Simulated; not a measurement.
# TiFeH2: the cost of one run

Computed with an electronic-structure code (DFT PBE, scalar-relativistic, plane waves, PAW, unless a step's input says otherwise).

## 1. The starting structure

It takes space group Cmmm (No. 65, orthorhombic). The conventional cell has a = 6.144 Å, b = 7.026 Å, c = 2.784 Å, α = 90.00°, β = 90.00°, γ = 90.00°. Ti (site symmetry m2m) is surrounded by 7 H at 1.99 to 2.09 Å. Fe (site symmetry 2mm) is surrounded by 5 H at 1.78 to 1.88 Å. H (site symmetry 2/m) is surrounded by 2 Fe at 1.78 Å and 4 Ti at 2.09 Å. H (site symmetry mmm) is surrounded by 2 Fe at 1.81 Å and 4 Ti at 2.06 Å. Around H (site symmetry mmm) lie 4 Fe at 1.88 Å and 2 Ti at 1.99 Å.

Coordinates:

```cif
data_structure
_symmetry_space_group_name_H-M 'P 1'
_symmetry_Int_Tables_number 1
_cell_length_a 4.6665
_cell_length_b 4.6665
_cell_length_c 2.7836
_cell_angle_alpha 90.000
_cell_angle_beta 90.000
_cell_angle_gamma 97.661
_cell_volume 60.07
loop_
_atom_site_label
_atom_site_type_symbol
_atom_site_fract_x
_atom_site_fract_y
_atom_site_fract_z
_atom_site_occupancy
Ti1 Ti 0.21689 0.78311 0.50000 1
Ti2 Ti 0.78311 0.21689 0.50000 1
Fe1 Fe 0.29527 0.29527 0.00000 1
Fe2 Fe 0.70473 0.70473 0.00000 1
H1 H 0.50000 0.00000 0.00000 1
H2 H 0.00000 0.00000 0.00000 1
H3 H 0.00000 0.50000 0.00000 1
H4 H 0.50000 0.50000 0.50000 1
```

The structure comes from the Materials Project (structure only).

## 2. Self-consistent density

Input file input.yaml:

```yaml
crystal:
  lattice:
    - [3.071915, -3.512768, 0.0]
    - [3.071915, 3.512768, 0.0]
    - [0.0, 0.0, 2.78356]
  atoms:
    - { symbol: Ti, position: [0.216886, 0.783114, 0.5] }
    - { symbol: Ti, position: [0.783114, 0.216886, 0.5] }
    - { symbol: Fe, position: [0.295267, 0.295267, 0.0], spin: 4.0 }
    - { symbol: Fe, position: [0.704733, 0.704733, 0.0], spin: 4.0 }
    - { symbol: H, position: [0.5, 0.0, 0.0] }
    - { symbol: H, position: [0.0, 0.0, 0.0] }
    - { symbol: H, position: [0.0, 0.5, 0.0] }
    - { symbol: H, position: [0.5, 0.5, 0.5] }
magnetization:
  spin_polarized: true
basis:
  ecutwfc: 500
  fft_grid_basis: typed
kpoints:
  mp_grid: { grid: [8, 8, 12] }
hamiltonian:
  xc: pbe
  pseudopotentials: { kind: paw }
scf:
  occupations: { method: gaussian, width: 0.05 }
output:
  forces: true
  stress: true
  eigenvalues: true
  bader: true
  write_density: true
  volumetric_format: npy
  populations: true
  elf: true
```

Command:

```console
$ dft run input.yaml --threads 2 --pin off --max-ram 4096MiB --backend cpu --events-out ev --progress --plain --runs-dir out
```

Q: Estimate wall time and peak memory on 2 threads of Arm Neoverse N1, shared host.

About 14 min, with a peak of 2.5 GiB.
